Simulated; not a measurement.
CH2FGaO, SMILES [F][Ga]1[CH2][O]1: vertical energies of changing the electron count, run with the DFT code, driven from Python.

The script, `ip.py`:
```python
# -*- coding: utf-8 -*-
"""Vertical ionisation energy and electron affinity of CH2FGaO."""

import dft as az


def total_energy(molecule, charge=0, unpaired=0):
    calc = (
        molecule.calculation()
        .basis(gaussian="def2-SVPD")
        .functional("cam_b3lyp")
    )
    if charge:
        calc = calc.charge(charge)
    if unpaired:
        calc = calc.spin("collinear", total=unpaired)
    report = calc.run().report
    if report["published_state_doubts"]:
        print("  doubts:", report["published_state_doubts"])
    return report["free_energy_ev"]


def main():
    geometry_ang = [
        ("F", [-0.2675, -1.7082, -0.7374]),
        ("Ga", [-0.5626, -0.8717, 0.9532]),
        ("C", [0.4008, 0.4262, -0.0047]),
        ("O", [-0.6718, 0.034, -0.6194]),
        ("H", [0.1981, 0.8568, 0.9821]),
        ("H", [0.945, 1.1988, -0.6199]),
    ]
    ch2fgao = az.Crystal.molecule()
    for symbol, xyz in geometry_ang:
        ch2fgao = ch2fgao.atom(symbol, xyz)

    # total-energy differences at one geometry
    parent = total_energy(ch2fgao, 0, 0)
    cation = total_energy(ch2fgao, 1, 1)
    print(f"E(N)   = {parent:.5f} eV")
    print(f"E(N-1) = {cation:.5f} eV  (1 unpaired)")
    print(f"vertical ionisation energy {cation - parent:.3f} eV")
    anion = total_energy(ch2fgao, -1, 1)
    print(f"E(N+1) = {anion:.5f} eV  (1 unpaired)")
    print(f"vertical electron affinity {parent - anion:.3f} eV" + ("" if anion < parent else " (unbound in this basis)"))
    print(f"fundamental gap IP - EA = {cation + anion - 2 * parent:.3f} eV")


if __name__ == "__main__":
    main()
```

What does it cost to change the electron count at this fixed geometry?

At this unrelaxed geometry removing an electron costs 9.06 eV and adding one releases 2.28 eV.

What the script printed:

```console
$ python ip.py
E(N)   = -58197.04744 eV
E(N-1) = -58187.98469 eV  (1 unpaired)
vertical ionisation energy 9.063 eV
E(N+1) = -58199.32979 eV  (1 unpaired)
vertical electron affinity 2.282 eV
fundamental gap IP - EA = 6.780 eV
```

Notes:
- Total energies depend on the basis set; only differences at equal settings carry meaning.
- The geometry is a force-field or estimated start, not a minimum of this method, and the basis set is short of its limit. All parts are taken at fixed geometry, without zero-point energy. At an unrelaxed start these energies can be a whole eV from those at the minimum, and a small affinity can change sign.
- The expectation value of S² is noticeably off S(S+1) in at least one run, so that state is spin-contaminated.
- The whole script took 32 s on 1 thread of Arm Neoverse V2 (shared host), peak memory 0.65 GiB.
